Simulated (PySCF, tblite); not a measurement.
# C₂H₉GeNSi₂: geometry, infrared bands and NMR shifts

What infrared bands and NMR shifts should C₂H₉GeNSi₂ (`N#CC[Si@@H]([SiH3])[GeH3]`) show?

The runs use tblite 0.8.0 and PySCF 2.14.0, with density-fitted response routines of our own; the level of theory stands in each step. All values are computed, except where a source is named. Atoms count from 0, in the outputs and in this text.

## (1) The molecule as given

15 atoms, charge 0, multiplicity 1; geometry from: force field or distance geometry start.

Bonds of the start (Å): N0–C1 1.15, C1–C2 1.47, C2–Si3 1.87, Si3–Si4 2.19, Si3–Ge5 2.31, C2–H6 1.08, C2–H7 1.12, Si3–H8 1.48, Si4–H9 1.46, Si4–H10 1.48, Si4–H11 1.49, Ge5–H12 1.52, Ge5–H13 1.55, Ge5–H14 1.54.

## (2) Relaxing the molecule with GFN2-xTB

What the job is given:

```
{"job": {"kind": "relax", "xc": "GFN2-xTB", "basis": "xTB"}, "charge": 0, "multiplicity": 1}
N     -2.970400    -2.288900     0.621000
C     -1.931800    -1.823500     0.778300
C     -0.600100    -1.247400     1.023600
Si    -0.054700    -0.136000    -0.376200
Si    -0.833300     1.913700    -0.305500
Ge     2.249500     0.000500    -0.502300
H     -0.551900    -0.791400     2.005600
H      0.112100    -2.106800     1.040800
H     -0.494500    -0.778900    -1.632200
H     -1.254500     2.374100     1.018600
H      0.163100     2.810500    -0.933700
H     -2.027400     2.014400    -1.197200
H      2.606600     0.832400    -1.727000
H      2.778400    -1.455100    -0.589800
H      2.804700     0.690500     0.753900
```

Command:

```bash
OMP_NUM_THREADS=1 python probes_run.py task.json out
```

One launch serves the whole session: the jobs run in the order shown.

The log of the run:

```text
step      E/eV     max force
  0    -465.29659    2.551
  1    -465.46554    1.050
  2    -465.53298    0.732
  3    -465.55264    2.753
  4    -465.61410    0.665
  5    -465.65975    0.842
  6    -465.70318    0.632
  7    -465.71987    0.341
  8    -465.73732    0.296
  9    -465.74754    0.368
 10    -465.75508    0.270
 11    -465.76039    0.246
 12    -465.76599    0.253
 13    -465.77089    0.254
 14    -465.77433    0.193
 15    -465.77637    0.089
 16    -465.77781    0.115
 17    -465.77904    0.093
 18    -465.78026    0.094
 19    -465.78133    0.076
 20    -465.78214    0.069
 21    -465.78280    0.065
 22    -465.78344    0.075
 23    -465.78411    0.078
 24    -465.78479    0.069
 25    -465.78542    0.070
 26    -465.78604    0.071
 27    -465.78675    0.084
 28    -465.78765    0.087
 29    -465.78878    0.104
 30    -465.79019    0.110
 31    -465.79173    0.143
 32    -465.79322    0.153
 33    -465.79461    0.127
 34    -465.79595    0.114
 35    -465.79734    0.128
 36    -465.79883    0.121
 37    -465.80020    0.149
 38    -465.80130    0.135
 39    -465.80209    0.087
 40    -465.80256    0.044
 41    -465.80284    0.038
 42    -465.80306    0.058
 43    -465.80332    0.073
 44    -465.80363    0.072
 45    -465.80393    0.046
 46    -465.80411    0.042
 47    -465.80422    0.045
 48    -465.80437    0.047
 49    -465.80466    0.063
 50    -465.80518    0.082
 51    -465.80586    0.077
 52    -465.80637    0.050
 53    -465.80664    0.041
 54    -465.80687    0.057
 55    -465.80729    0.082
 56    -465.80804    0.113
 57    -465.80903    0.107
 58    -465.80984    0.063
 59    -465.81026    0.048
 60    -465.81047    0.041
 61    -465.81078    0.056
 62    -465.81132    0.068
 63    -465.81191    0.122
 64    -465.81223    0.176
 65    -465.81255    0.037
 66    -465.81268    0.021
 67    -465.81279    0.022
 68    -465.81289    0.021
 69    -465.81300    0.023
 70    -465.81310    0.020
 71    -465.81321    0.022
 72    -465.81333    0.029
 73    -465.81346    0.031
 74    -465.81359    0.035
 75    -465.81376    0.033
 76    -465.81399    0.036
 77    -465.81420    0.028
 78    -465.81434    0.025
 79    -465.81443    0.027
 80    -465.81454    0.033
 81    -465.81476    0.047
 82    -465.81527    0.063
 83    -465.81621    0.129
 84    -465.81703    0.070
 85    -465.81736    0.191
 86    -465.81757    0.034
 87    -465.81766    0.036
 88    -465.81775    0.065
 89    -465.81787    0.052
 90    -465.81810    0.048
 91    -465.81841    0.033
 92    -465.81862    0.018
 93    -465.81868    0.043
 94    -465.81869    0.019
 95    -465.81870    0.007
```

Hardware: 1 thread of Arm Neoverse N1, shared host.

Relaxation path: (not every step is listed)

```tsv
step	energy from step 0 (eV)	largest force (eV/Å)
0	0.0000	2.5511
1	-0.1689	1.0500
2	-0.2364	0.7320
3	-0.2561	2.7530
4	-0.3175	0.6654
5	-0.3632	0.8421
6	-0.4066	0.6320
7	-0.4233	0.3410
8	-0.4407	0.2964
16	-0.4812	0.1152
24	-0.4882	0.0692
32	-0.4966	0.1533
40	-0.5060	0.0441
48	-0.5078	0.0471
56	-0.5115	0.1126
64	-0.5156	0.1756
72	-0.5167	0.0289
80	-0.5180	0.0332
88	-0.5212	0.0653
90	-0.5215	0.0475
91	-0.5218	0.0327
92	-0.5220	0.0179
93	-0.5221	0.0434
94	-0.5221	0.0190
95	-0.5221	0.0070
```

Close pairs (by a distance rule), those that changed most:

```tsv
bond	before (Å)	after (Å)	change (Å)
Si3–Si4	2.194	2.330	+0.137
C2–Si3	1.869	1.935	+0.066
Ge5–H13	1.551	1.502	-0.049
C1–C2	1.472	1.423	-0.048
Si3–Ge5	2.312	2.358	+0.046
Ge5–H14	1.537	1.502	-0.035
Si4–H11	1.494	1.461	-0.033
Ge5–H12	1.523	1.498	-0.025
```

The next job starts from the end point, and lists it.

## (3) Infrared spectrum with GFN2-xTB

What the job is given:

```
{"job": {"kind": "ir", "xc": "GFN2-xTB", "basis": "xTB"}, "charge": 0, "multiplicity": 1}
N     -3.089754    -1.501942     0.929232
C     -1.945578    -1.454484     0.930846
C     -0.526872    -1.347081     0.886012
Si    -0.006081    -0.174686    -0.562097
Si    -1.110657     1.868569    -0.373209
Ge     2.346000    -0.076801    -0.435729
H     -0.172387    -0.949243     1.839258
H     -0.097193    -2.341250     0.750852
H     -0.335149    -0.939536    -1.778860
H     -1.413423     2.174501     1.027588
H     -0.253353     2.943554    -0.883398
H     -2.359847     1.888628    -1.130040
H      2.969420     0.724518    -1.537129
H      3.097438    -1.376089    -0.489797
H      2.893023     0.569329     0.804559
```

The log of the run:

```text
mode    cm-1     km/mol
  1     -29.0      0.03
  2      13.2      0.01
  3      35.7      7.85
  4      69.5      6.43
  5      77.9      5.59
  6     129.6      3.38
  7     146.5      6.63
  8     312.3     11.03
  9     346.4     17.46
 10     352.1     22.94
 11     374.2      3.22
 12     433.5     29.65
 13     440.8     33.83
 14     459.1      4.93
 15     479.9      5.98
 16     582.0    288.45
 17     624.4    275.90
 18     689.6     52.38
 19     743.4    248.65
 20     774.4    437.70
 21     793.2     83.86
 22     799.3    113.83
 23     819.0    551.71
 24     891.9    126.21
 25     893.4    124.98
 26    1017.4     16.95
 27    1071.7      0.84
 28    1160.8     91.48
 29    1409.2      5.34
 30    1930.1    245.55
 31    2012.5    465.76
 32    2036.0    463.20
 33    2149.5    281.56
 34    2228.8    260.56
 35    2238.6    291.11
 36    2280.0    266.57
 37    2395.5    314.58
 38    2957.7     14.99
 39    2968.4     12.90
```

The strongest bands and the atoms that carry them (share of the mass-weighted mode):

```tsv
cm⁻¹	km/mol	atoms
582	288.4	H8 78 %
774	437.7	H9 25 %, H10 24 %, H11 22 %
819	551.7	H12 29 %, H13 29 %, H14 28 %
2012	465.8	H14 49 %, H13 49 %
2036	463.2	H12 77 %, H14 14 %
2150	281.6	H8 96 %
2239	291.1	H9 96 %
2396	314.6	C1 60 %, N0 39 %
```

## (4) Shielding tensors: PBE0/pcSseg-1

Settings changed since step 3:

```diff
@@ -1,2 +1,2 @@
-{"job": {"kind": "ir", "xc": "GFN2-xTB", "basis": "xTB"}, "charge": 0, "multiplicity": 1}
+{"job": {"kind": "nmr", "xc": "PBE0", "basis": "pcSseg-1"}, "charge": 0, "multiplicity": 1}
 N     -3.089754    -1.501942     0.929232
```

Method: GIAO PBE0/pcSseg-1 NMR shielding, non-relativistic, gas phase.

The log of the run:

```text
coarse grid: 57968 points
cycle   1  E = -2791.3389018203  dE = -3.088e-01  |g| = 9.147e-01  |ddm| = 3.623e+00
cycle   2  E = -2791.2001728126  dE =  1.387e-01  |g| = 1.166e+00  |ddm| = 1.348e+00
cycle   3  E = -2791.3839182766  dE = -1.837e-01  |g| = 4.042e-01  |ddm| = 1.075e+00
cycle   4  E = -2791.4176414677  dE = -3.372e-02  |g| = 7.236e-02  |ddm| = 2.856e-01
cycle   5  E = -2791.4184124359  dE = -7.710e-04  |g| = 9.489e-03  |ddm| = 6.175e-02
cycle   6  E = -2791.4184313698  dE = -1.893e-05  |g| = 2.052e-03  |ddm| = 1.312e-02
cycle   7  E = -2791.4184325116  dE = -1.142e-06  |g| = 5.936e-04  |ddm| = 3.277e-03
final grid: 118648 points
cycle   8  E = -2791.4184610582  dE =  6.910e-08  |g| = 8.951e-04  |ddm| = 2.124e-03
cycle   9  E = -2791.4184605334  dE =  5.247e-07  |g| = 1.800e-03  |ddm| = 2.018e-03
cycle  10  E = -2791.4184612444  dE = -7.110e-07  |g| = 2.611e-04  |ddm| = 1.300e-03
cycle  11  E = -2791.4184612623  dE = -1.791e-08  |g| = 1.582e-05  |ddm| = 2.655e-04
cycle  12  E = -2791.4184612624  dE = -5.366e-11  |g| = 3.269e-06  |ddm| = 1.386e-05
converged SCF energy = -2791.4184612624

GIAO shielding tensors (ppm)
atom      isotropic    diamagn.    paramagn.     s11        s22        s33       span
  0 N      -29.360     339.924    -369.284   -204.956   -180.023    296.899    501.854
  1 C       63.479     259.964    -196.484    -56.498    -46.543    293.479    349.977
  2 C      188.575     255.578     -67.002    179.657    184.657    201.412     21.754
  3 Si     418.467     881.215    -462.748    384.326    411.607    459.468     75.143
  4 Si     461.820     880.570    -418.750    452.617    458.871    473.972     21.355
  5 Ge    1694.627    2757.548   -1062.921   1651.422   1685.749   1746.710     95.288
  6 H       30.192      30.837      -0.644     24.891     29.792     35.894     11.003
  7 H       29.903      28.991       0.913     23.695     29.408     36.607     12.912
  8 H       27.285      29.687      -2.403     24.061     25.320     32.473      8.412
  9 H       27.996      29.635      -1.639     24.556     26.197     33.237      8.681
 10 H       28.190      29.281      -1.091     24.092     26.791     33.687      9.595
 11 H       27.803      29.360      -1.557     24.162     25.401     33.845      9.682
 12 H       28.622      29.634      -1.012     21.777     22.984     41.104     19.327
 13 H       28.434      29.538      -1.104     21.599     22.884     40.817     19.218
 14 H       28.608      29.991      -1.383     22.007     23.379     40.438     18.431
```

Wall time 50 s (1 thread of Arm Neoverse N1, shared host); peak memory 0.98 GiB.

The references, computed at this level on geometries of the same kind, shield at (ppm): 1H TMS 31.72, 13C TMS 186.9, 29Si TMS 349.2, 15N NH3 267.7, 73Ge GeMe4 1331. Their shielding less the atom's gives the shift. The references are single molecules in the gas phase, so shifts against H2O, NH3, PH3, H3PO4 or CFCl3 are not on the usual liquid scales and can be off by tens of ppm. Atoms listed in one row are averaged.

```tsv
atoms	environment	σ (ppm)	δ (ppm)
C1	nitrile carbon	63.5	123.4
C2	sp3 CH2 bonded to Si, α to a nitrile	188.6	-1.7
H8	hydrogen on a silicon bonded to C, Ge, Si	27.28	4.43
H9, H10, H11	hydrogen on a silicon bonded to Si	28.00	3.72
H12, H13, H14	hydrogen on a germanium bonded to Si	28.55	3.16
H7	hydrogen on an sp3 CH2 bonded to Si, α to a nitrile	29.90	1.81
H6	hydrogen on an sp3 CH2 bonded to Si, α to a nitrile	30.19	1.52
N0	nitrile nitrogen	-29.4	297.1
Si3	silicon bonded to C, Ge, Si, H	418.5	-69.3
Si4	silicon bonded to Si, 3 H	461.8	-112.7
Ge5	germanium bonded to Si, 3 H	1695	-364
```

Charges from the same density, by scheme (e):

```tsv
atoms	Mulliken	IAO	Hirshfeld	ESP fit
N0	-0.25	-0.26	-0.24	-0.49
C1	0.04	0.14	0.08	0.42
C2	-0.49	-0.55	-0.13	-0.49
Si3	0.29	0.35	0.21	0.28
Si4	0.25	0.31	0.23	0.17
Ge5	-0.15	0.17	0.19	0.00
```

Mayer bond orders: N0–C1 3.03, C1–C2 1.05, C2–Si3 0.82, Si3–Si4 0.89, Si3–Ge5 0.90.

## (5) Results

```
                                                              quantity                             value
                             strongest single infrared mode (GFN2-xTB)              819 cm⁻¹, 552 km/mol
                                          zero-point energy (GFN2-xTB)                     56.0 kcal/mol
                                13C shifts against TMS (PBE0/pcSseg-1)                   123.4, -1.7 ppm
1H shifts against TMS (PBE0/pcSseg-1, means over atoms taken as alike)  4.43, 3.72, 3.16, 1.81, 1.52 ppm
                                15N shifts against NH3 (PBE0/pcSseg-1)                         297.1 ppm
                               29Si shifts against TMS (PBE0/pcSseg-1)                 -69.3, -112.7 ppm
                             73Ge shifts against GeMe4 (PBE0/pcSseg-1)                          -364 ppm
```

**Reading.** The optimisation took 95 steps and gained 0.522 eV; among the close pairs (by a distance rule), Si3–Si4 changed most, from 2.194 to 2.330 Å. The lowest mode is imaginary (29i cm⁻¹), so the xTB geometry is not a minimum. The strongest single mode, at 819 cm⁻¹, has its largest shares on H12, H13 and H14 (the list is cut at 3 atoms). Unscaled tight-binding wavenumbers are off by several per cent, some by more. Its intensities can rank the bands wrongly. C1 (nitrile carbon) lies farthest downfield among carbon, at 123.4 ppm; typical of a nitrile. At PBE0/pcSseg-1: Shielding is most anisotropic at N0 (span 502 ppm, paramagnetic term -369 ppm). Spin-orbit coupling is left out, which matters for shieldings and couplings at and beside the heavy atoms.
